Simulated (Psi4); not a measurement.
# C2H3In (SMILES C#[C][InH2]) at OMP2/def2-SVPD (core potential, density fitting for correlation)

What is the vertical electron affinity of C2H3In at OMP2/def2-SVPD (core potential, density fitting for correlation)? 

The results are computed with Psi4 1.11.

2 further runs of the same task are left out: 2 set aside as unsound or not needed. Runs told in other sessions of the task aren't counted.

**1. The structure to begin with**

C2H3In: 6 atoms, total charge 0, spin state singlet. SMILES: `C#[C][InH2]`. The coordinates come from a PBE0-D4/def2-TZVP relaxation.

Bond lengths: C1–C2 1.210 Å, C2–In3 2.097 Å, C1–H4 1.067 Å, In3–H5 1.713 Å, In3–H6 1.713 Å. Angles: C1–C2–In3 180.0°, C2–C1–H4 180.0°, C2–In3–H5 117.0°, C2–In3–H6 117.0°, H5–In3–H6 126.0°.

**2. A single-point energy at OMP2/def2-SVPD (core potential, density fitting for correlation)**

Input file calc.py:

```python
import psi4

psi4.set_memory(2200000000)
psi4.set_num_threads(1)
psi4.core.set_output_file('output.dat', False)

m = psi4.geometry("""
0 1
C     -0.186600    -1.928000     0.015100
C     -0.070400    -0.723400     0.005900
In     0.131900     1.363900    -0.010600
H     -0.289000    -2.989600     0.023300
H      0.673500     2.081500    -1.468800
H     -0.259400     2.195500     1.435000
symmetry c1
""")

psi4.set_options({
    'reference': 'rhf',
    'puream': True,
    'e_convergence': 1e-09,
    'd_convergence': 1e-08,
    'scf_type': 'pk',
    'num_frozen_docc': 6,
})

energy_value, wavefunction = psi4.energy('omp2/def2-SVPD', return_wfn=True)
print('E =', round(energy_value, 9))
```

Launch:

```console
$ python calc.py
```

output.dat:

```text
[...]
    !!!  WARNING: ECP capability is in beta. Please check occupations closely.  !!!
[...]
  Running in c1 symmetry.
[...]
  Nuclear repulsion =   91.358346393140707
[...]
  Multiplicity = 1
[...]
  Nalpha       = 18
  Nbeta        = 18
[...]
    Number of basis functions: 96
[...]
   @RHF iter   1:  -266.42670003065911   -1.57735e+00   4.63316e-03 ADIIS/DIIS
[...]
   @RHF iter  11:  -266.53847451909007   -6.66773e-11   9.57335e-09 DIIS
[...]
    Orbital Energies [Eh]
    ---------------------
    Doubly Occupied:
       1A    -11.234170     2A    -11.216908     3A     -5.398252
       4A     -3.659637     5A     -3.651088     6A     -3.649728
       7A     -1.050824     8A     -1.041406     9A     -1.040942
      10A     -1.038681    11A     -1.036126    12A     -0.991854
      13A     -0.719879    14A     -0.596200    15A     -0.461011
      16A     -0.429393    17A     -0.395169    18A     -0.384315
[...]
  @RHF Final Energy:  -266.53847451909007
   => Energetics <=
    Nuclear Repulsion Energy =             91.3583463931407067
    One-Electron Energy =                -619.8024777872561799
    Two-Electron Energy =                 261.9056568750254428
    Total Energy =                       -266.5384745190900730
[...]
 Multipole Moments:
 ------------------------------------------------------------------------------------
     Multipole            Electronic (a.u.)      Nuclear  (a.u.)        Total (a.u.)
 ------------------------------------------------------------------------------------
 L = 1.  Multiply by 2.5417464519 to convert [e a0] to [Debye]
 Dipole X            :          3.2989309           -3.2900290            0.0089019
 Dipole Y            :         34.0855084          -33.9949526            0.0905558
 Dipole Z            :         -0.2662634            0.2657071           -0.0005563
 Magnitude           :                                                    0.0909940
[...]
	Warning: cc_lambda option is changed to TRUE
	For this residual convergence, default PCG convergence is:     1.00e-07
[...]
	DF-MP2 Total Energy (a.u.)         :  -266.89733134892111
[...]
	DF-MP2 Total Energy (a.u.)         :  -266.90375093325252
[...]
	DF-OMP2 Total Energy (a.u.)        :  -266.90375093326514
[...]
```

Standard output:

```text
E = -266.903750933
```

Wall time 32 s (1 thread of Intel Xeon 6975P-C (Granite Rapids), shared host); peak memory 0.34 GiB.

**3. The doublet anion, same level**

Input file input.in:

```
memory 2.2 GB

molecule m {
  -1 2
  C     -0.186600    -1.928000     0.015100
  C     -0.070400    -0.723400     0.005900
  In     0.131900     1.363900    -0.010600
  H     -0.289000    -2.989600     0.023300
  H      0.673500     2.081500    -1.468800
  H     -0.259400     2.195500     1.435000
  symmetry c1
  no_reorient
  no_com
}

set basis def2-SVPD
set reference uhf
set puream true
set e_convergence 1e-09
set d_convergence 1e-08
set scf_type pk
set num_frozen_docc 6
set maxiter 100

result, w = energy('omp2', return_wfn=True)
print_variables()
```

Launch:

```console
$ psi4 -n 1 input.in input.out
```

input.out, shortened:

```text
[...]
    !!!  WARNING: ECP capability is in beta. Please check occupations closely.  !!!
[...]
  Running in c1 symmetry.
[...]
  Nuclear repulsion =   91.358346393140678
[...]
  Multiplicity = 2
[...]
  Nalpha       = 19
  Nbeta        = 18
[...]
    Number of basis functions: 96
[...]
   @UHF iter   1:  -266.30502449882488   -1.50476e+00   5.69794e-03 DIIS/ADIIS
[...]
   @UHF iter  20:  -266.53067876137840   -8.52651e-12   8.32850e-09 DIIS
[...]
   @S^2 Observed:                8.057599521E-01
[...]
  @UHF Final Energy:  -266.53067876137840
   => Energetics <=
    Nuclear Repulsion Energy =             91.3583463931406783
    One-Electron Energy =                -626.9378737248550806
    Two-Electron Energy =                 269.0488485703360197
    Total Energy =                       -266.5306787613783968
  UHF NO Occupations:
  HONO-2 :   17  A 1.9936009
  HONO-1 :   18  A 1.9868739
  HONO-0 :   19  A 1.0000000
  LUNO+0 :   20  A 0.0131261
  LUNO+1 :   21  A 0.0063991
[...]
 Multipole Moments:
 ------------------------------------------------------------------------------------
     Multipole            Electronic (a.u.)      Nuclear  (a.u.)        Total (a.u.)
 ------------------------------------------------------------------------------------
 L = 1.  Multiply by 2.5417464519 to convert [e a0] to [Debye]
 Dipole X            :         -2.7502858            2.5567994           -0.1934863
 Dipole Y            :        -28.4986867           26.4956610           -2.0030257
 Dipole Z            :          0.2181178           -0.2023897            0.0157281
 Magnitude           :                                                    2.0124105
[...]
	Warning: cc_lambda option is changed to TRUE
	For this residual convergence, default PCG convergence is:     1.00e-07
[...]
	DF-SCS-MP2 Total Energy (a.u.)     :  -266.89370389819851
	DF-SOS-MP2 Total Energy (a.u.)     :  -266.89016406809156
[...]
	DF-SCS-OMP2 Total Energy (a.u.)    :  -266.90226326253338
	DF-SOS-OMP2 Total Energy (a.u.)    :  -266.86918831115156
	DF-SCS(N)-OMP2 Total Energy (a.u.) :  -266.69738456276582
[...]
	DF-OMP2 Total Energy (a.u.)        :  -266.91067325032026
[...]
```

It took 68 s on 1 thread of Intel Xeon 6975P-C (Granite Rapids), shared host; peak memory 0.35 GiB.

**4. Summary of results**

At OMP2/def2-SVPD (core potential, density fitting for correlation), 6 core orbitals frozen:

| quantity | value |
| --- | --- |
| singlet C2H3In: total energy | -266.90375 Eh |
| singlet C2H3In: HOMO energy (Hartree–Fock orbitals) | -10.46 eV |
| singlet C2H3In: LUMO energy (Hartree–Fock orbitals) | 0.60 eV |
| singlet C2H3In: HOMO–LUMO gap (Hartree–Fock orbitals) | 11.06 eV |
| singlet C2H3In: correlation energy (6 core orbitals frozen) | -365.3 mEh |
| doublet anion: total energy | -266.91067 Eh |
| doublet anion: HOMO energy (Hartree–Fock orbitals) (highest over α and β) | -0.21 eV |
| doublet anion: LUMO energy (Hartree–Fock orbitals) (lowest over α and β) | 4.80 eV |
| doublet anion: correlation energy (6 core orbitals frozen) | -380.0 mEh |
| doublet anion: ⟨S²⟩ of the reference determinant | 0.806 |
| vertical electron affinity (to the doublet anion) | 0.188 eV |

**Reading.** At fixed nuclei the extra electron is bound by 0.19 eV (4.3 kcal/mol). With no_com the log's rotational constants are taken about the origin, not the centre of mass, so they aren't the molecule's.
